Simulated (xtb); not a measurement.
**GFN2-xTB run of Si3NH9O (SMILES N[SiH]([SiH3])[SiH2]O)**

What is the vertical ionisation energy of Si3NH9O at GFN2-xTB? 

Program for the calculation: xtb 6.7.1.

14 further runs of the same task are left out: 14 set aside as unsound or not needed.

### Step 1. The structure to begin with

Si3NH9O has 14 atoms, charge 0, and is taken as a singlet. As SMILES, `N[SiH]([SiH3])[SiH2]O`. The shape is that of a GFN2-xTB optimisation. This is one conformer, not always the lowest.

Bond lengths: N1–Si2 1.735 Å, Si2–Si3 2.336 Å, Si2–Si4 2.309 Å, Si4–O5 1.634 Å, N1–H6 1.007 Å, N1–H7 1.007 Å, Si2–H8 1.480 Å, Si3–H9 1.468 Å, Si3–H10 1.470 Å, Si3–H11 1.472 Å, Si4–H12 1.459 Å, Si4–H13 1.476 Å, O5–H14 0.952 Å. Some angles: N1–Si2–Si3 114.9°, N1–Si2–Si4 104.7°, Si3–Si2–Si4 115.0°, Si2–Si4–O5 109.0°, N1–Si2–H8 100.7°, Si3–Si2–H8 107.4°, Si4–Si2–H8 113.5°, Si2–N1–H6 118.8°, Si2–N1–H7 119.1°, Si2–Si3–H9 116.2°.

### Step 2. Energy and forces at GFN2-xTB

The input, xtb.inp:

```
$chrg 0
$spin 0
$end
```

The input, coord:

```
$coord
     -2.775932088030      1.702133012234      2.541341486919  n
     -1.164751594174      0.841079303548     -0.182037317585  si
      2.740216264275      2.824705919307     -0.737881359883  si
     -1.012175106872     -3.518178715261     -0.043898337875  si
      0.305001796515     -4.560759515478     -2.635695512322  o
     -3.332645404345      3.510393043627      2.745224038505  h
     -2.174451159823      1.041617039894      4.221837135026  h
     -2.894096662603      1.832467423050     -2.143081706154  h
      2.721753640037      5.599277404527     -0.704716666395  h
      3.946655216758      2.107233601570     -3.135528072285  h
      4.570982933812      2.107252498831      1.228945590628  h
     -3.360348789332     -4.960606666188     -0.129824184762  h
      0.471524462617     -4.452194749618      2.126187554600  h
      1.958285388427     -4.074400702783     -3.150853751156  h
$end
```

Run with:

```console
$ xtb coord --grad --input xtb.inp | tee coord.out
```

Output:

```text
* xtb version 6.7.1
[...]
          :  # basis functions                  47          :
[...]
          :  # electrons                        32          :
[...]
          :  Hamiltonian                  GFN2-xTB          :
[...]
          :  net charge                          0          :
          :  unpaired electrons                  0          :
[...]
   *** convergence criteria satisfied after 15 iterations ***
[...]
         ::                     SUMMARY                     ::
         :::::::::::::::::::::::::::::::::::::::::::::::::::::
         :: total energy             -16.803798081339 Eh    ::
         :: gradient norm              0.000588151115 Eh/a0 ::
         :: HOMO-LUMO gap              3.656124384690 eV    ::
         ::.................................................::
         :: SCC energy               -16.953066484728 Eh    ::
         :: -> isotropic ES            0.062927670270 Eh    ::
         :: -> anisotropic ES          0.002694810107 Eh    ::
         :: -> anisotropic XC          0.004529491084 Eh    ::
         :: -> dispersion             -0.010099071540 Eh    ::
         :: repulsion energy           0.149268403389 Eh    ::
         :: add. restraining           0.000000000000 Eh    ::
         :: total charge               0.000000000000 e     ::
         :::::::::::::::::::::::::::::::::::::::::::::::::::::
[...]
        16        2.0000           -0.3397991              -9.2464 (HOMO)
        17                         -0.2054390              -5.5903 (LUMO)
[...]
     #   Z          covCN         q      C6AA      α(0)
     1   7          2.541    -0.442    31.608     8.349
     2  14          3.612     0.332   102.200    19.407
     3  14          3.684     0.355   100.902    19.244
     4  14          3.549     0.436   100.670    19.327
     5   8          1.576    -0.511    23.178     6.496
     6   1          0.861     0.137     1.495     1.915
     7   1          0.861     0.136     1.500     1.918
     8   1          0.913    -0.124     6.497     3.987
     9   1          0.917    -0.116     6.174     3.886
    10   1          0.916    -0.139     7.164     4.186
    11   1          0.916    -0.131     6.790     4.076
    12   1          0.919    -0.089     5.185     3.561
    13   1          0.915    -0.128     6.658     4.036
    14   1          0.808     0.285     0.768     1.376
[...]
     #   Z sym  total        # sym  WBO       # sym  WBO       # sym  WBO
 ---------------------------------------------------------------------------
     1   7      3.155 --     2      1.128     6      0.975     7      0.974
     2  14      3.821 --     1      1.128     8      0.883     3      0.833
                             4      0.800
     3  14      3.655 --    10      0.898     9      0.897    11      0.896
                             2      0.833
     4  14      3.869 --     5      1.163    12      0.892    13      0.883
                             2      0.800
     5   8      2.132 --     4      1.163    14      0.900
     6   1      0.981 --     1      0.975
     7   1      0.981 --     1      0.974
     8   1      0.985 --     2      0.883
     9   1      0.986 --     3      0.897
    10   1      0.981 --     3      0.898
[...]
molecular dipole:
                 x           y           z       tot (Debye)
 q only:        0.156       0.349       0.296
   full:        0.267       0.456       0.391       1.671
molecular quadrupole (traceless):
[...]
          | TOTAL ENERGY              -16.803798081339 Eh   |
          | GRADIENT NORM               0.000588151115 Eh/α |
          | HOMO-LUMO GAP               3.656124384690 eV   |
           -------------------------------------------------
[...]
```

Standard error:

```text
normal termination of xtb
```

It took 0.047 s on 1 thread of Arm Neoverse N1, shared host.

### Step 3. The doublet cation, same level

The input, .CHRG:

```
1
```

The input, .UHF:

```
1
```

The input, mol.coord:

```
$coord
     -2.775932088030      1.702133012234      2.541341486919  n
     -1.164751594174      0.841079303548     -0.182037317585  si
      2.740216264275      2.824705919307     -0.737881359883  si
     -1.012175106872     -3.518178715261     -0.043898337875  si
      0.305001796515     -4.560759515478     -2.635695512322  o
     -3.332645404345      3.510393043627      2.745224038505  h
     -2.174451159823      1.041617039894      4.221837135026  h
     -2.894096662603      1.832467423050     -2.143081706154  h
      2.721753640037      5.599277404527     -0.704716666395  h
      3.946655216758      2.107233601570     -3.135528072285  h
      4.570982933812      2.107252498831      1.228945590628  h
     -3.360348789332     -4.960606666188     -0.129824184762  h
      0.471524462617     -4.452194749618      2.126187554600  h
      1.958285388427     -4.074400702783     -3.150853751156  h
$end
```

Run with:

```console
$ xtb --grad --gfn 2 --json -P 1 -- mol.coord | tee run.log
```

Output (excerpt; [...] marks lines left out):

```text
* xtb version 6.7.1
[...]
          :  # basis functions                  47          :
[...]
          :  # electrons                        31          :
[...]
          :  Hamiltonian                  GFN2-xTB          :
[...]
          :  net charge                          1          :
          :  unpaired electrons                  1          :
[...]
   *** convergence criteria satisfied after 15 iterations ***
[...]
         ::                     SUMMARY                     ::
         :::::::::::::::::::::::::::::::::::::::::::::::::::::
         :: total energy             -16.372814890536 Eh    ::
         :: gradient norm              0.073034906350 Eh/a0 ::
         :: HOMO-LUMO gap              3.416076030265 eV    ::
         ::.................................................::
         :: SCC energy               -16.522083293925 Eh    ::
         :: -> isotropic ES            0.138122622201 Eh    ::
         :: -> anisotropic ES         -0.005422140356 Eh    ::
         :: -> anisotropic XC          0.004006266258 Eh    ::
         :: -> dispersion             -0.008400407975 Eh    ::
         :: repulsion energy           0.149268403389 Eh    ::
         :: add. restraining           0.000000000000 Eh    ::
         :: total charge               1.000000000000 e     ::
         :::::::::::::::::::::::::::::::::::::::::::::::::::::
[...]
        16        1.0000           -0.5223477             -14.2138 (HOMO)
        17                         -0.3968092             -10.7977 (LUMO)
[...]
molecular dipole:
                 x           y           z       tot (Debye)
 q only:        0.351       0.496       0.255
   full:        0.337       0.665       0.274       2.018
molecular quadrupole (traceless):
[...]
          | TOTAL ENERGY              -16.372814890536 Eh   |
          | GRADIENT NORM               0.073034906350 Eh/α |
          | HOMO-LUMO GAP               3.416076030265 eV   |
           -------------------------------------------------
[...]
```

Standard error:

```text
normal termination of xtb
```

Wall time 0.046 s (1 thread of Arm Neoverse N1, shared host).

### Step 4. What came out

Level: GFN2-xTB.

```
                                          quantity          value
                     singlet Si3NH9O: total energy   -16.80380 Eh
                    singlet Si3NH9O: dipole moment         1.67 D
                      singlet Si3NH9O: HOMO energy       -9.25 eV
                      singlet Si3NH9O: LUMO energy       -5.59 eV
                    singlet Si3NH9O: HOMO–LUMO gap        3.66 eV
                singlet Si3NH9O: dispersion energy  -26.52 kJ/mol
         singlet Si3NH9O: largest force on an atom     0.015 eV/Å
   singlet Si3NH9O: mean polarisability (D4 model)    101.8 bohr³
                      doublet cation: total energy   -16.37281 Eh
       doublet cation: HOMO energy (partly filled)      -14.21 eV
                       doublet cation: LUMO energy      -10.80 eV
                 doublet cation: dispersion energy  -22.06 kJ/mol
          doublet cation: largest force on an atom     2.152 eV/Å
    doublet cation: mean polarisability (D4 model)     94.8 bohr³
vertical ionisation energy (to the doublet cation)      11.728 eV
```

In words: The vertical ionisation energy comes to 11.73 eV (270 kcal/mol). No empirical shift is applied, and without it xTB methods put this difference several eV too high. Mulliken charges (doublet cation) run from -0.45 on O5 to +0.49 on Si4.
